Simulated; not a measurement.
## Ta3AsAu2O13: the effect of target pressure

Ta3AsAu2O13:

```xyz
19
Lattice="5.2424 3.0267 4.1427 -5.2424 3.0267 4.1427 0.0000 -6.0534 4.1427" Properties=species:S:1:pos:R:3 pbc="T T T"
Ta   -1.7887    1.0327    4.2854
Ta    0.0000   -2.0655    4.2854
Ta    1.7887    1.0327    4.2854
As    0.0000    0.0000    6.9446
Au    0.0000    0.0000   12.0005
Au    0.0000    0.0000    9.3342
O    -1.3566    0.7832    6.1532
O     0.0000   -1.5665    6.1532
O     1.3566    0.7832    6.1532
O     2.5380   -0.6359    3.6068
O    -0.7183    2.5159    3.6068
O    -1.8197   -1.8800    3.6068
O     1.8197   -1.8800    3.6068
O    -2.5380   -0.6359    3.6068
O     0.7183    2.5159    3.6068
O    -3.3469    1.9323    4.0073
O     0.0000   -3.8647    4.0073
O     3.3469    1.9323    4.0073
O     0.0000    0.0000    3.8329
```

The cell was built by a generator and needn't be a form met in nature.

Alike in all runs:

| Property | Result |
| --- | --- |
| Program | unnamed code |
| Task | relaxation of cell and atoms |
| Functional | PBE |
| Potentials or basis | built-in PAW |
| Cutoff | 420 eV (not typed: the program's choice for these potentials) |
| k mesh | 3 × 3 × 3 |
| Occupations | fermi-dirac, width 0.05 eV |
| Spin | no spin polarisation |

Each run relaxes the cell or the atoms first.

Q: One run gave: relaxed volume 19.72 Å³/atom; gap on the mesh 1.35 eV. Which target pressure did it use?
A. 20 GPa
B. 5 GPa
C. 10 GPa
D. 2 GPa

A: D.

| target pressure | relaxed volume (Å³/atom) | gap on the mesh (eV) |
| --- | --- | --- |
| 2 GPa | 19.72 | 1.35 |
| 5 GPa | 17.82 | 1.80 |
| 10 GPa | 14.48 | 1.74 |
| 20 GPa | 13.05 | 1.57 |

Caveats: odd divisions of the mesh miss points on the zone boundary, where band edges often lie, so the gap on the mesh can be too wide; the plane-wave basis is chosen anew once the cell has moved, so the energies of steps on either side of that aren't comparable; spin-orbit coupling is left out, which moves the levels of the heavy elements; the volume moved by over 15 % (some runs).

A k mesh can miss the band edges.

Time and hardware: 4 timed runs behind this (PBE cell relaxation; inputs of 19 atoms) took 41 to 81 s of wall time each, on 8 threads of Intel Xeon 6975P-C (Granite Rapids). Launch command: `dft run input.yaml --threads 8 --pin off --max-ram 20480MiB --backend cpu --events-out ev --progress --plain --runs-dir out`. The hosts were shared, so the times are rough. The program was a development build.
